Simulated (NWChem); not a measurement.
```
         SMILES  formula  geometry optimised at
-  ------------  -------  ---------------------
A      [SiH3]Cl   SiH3Cl          PBE0/def2-SVP
B      ClC(Cl)C  C2H4Cl2          PBE0/def2-SVP
C     O=S(=O)=O      SO3          PBE0/def2-SVP
D  FC(Br)(Br)Br    CBr3F          PBE0/def2-SVP
```

Task: Rank by dipole moment, lowest first, as NWChem gives it at B3LYP/def2-TZVPD.

Result: C (0.00 D), D (0.42 D), A (1.29 D), B (2.06 D)
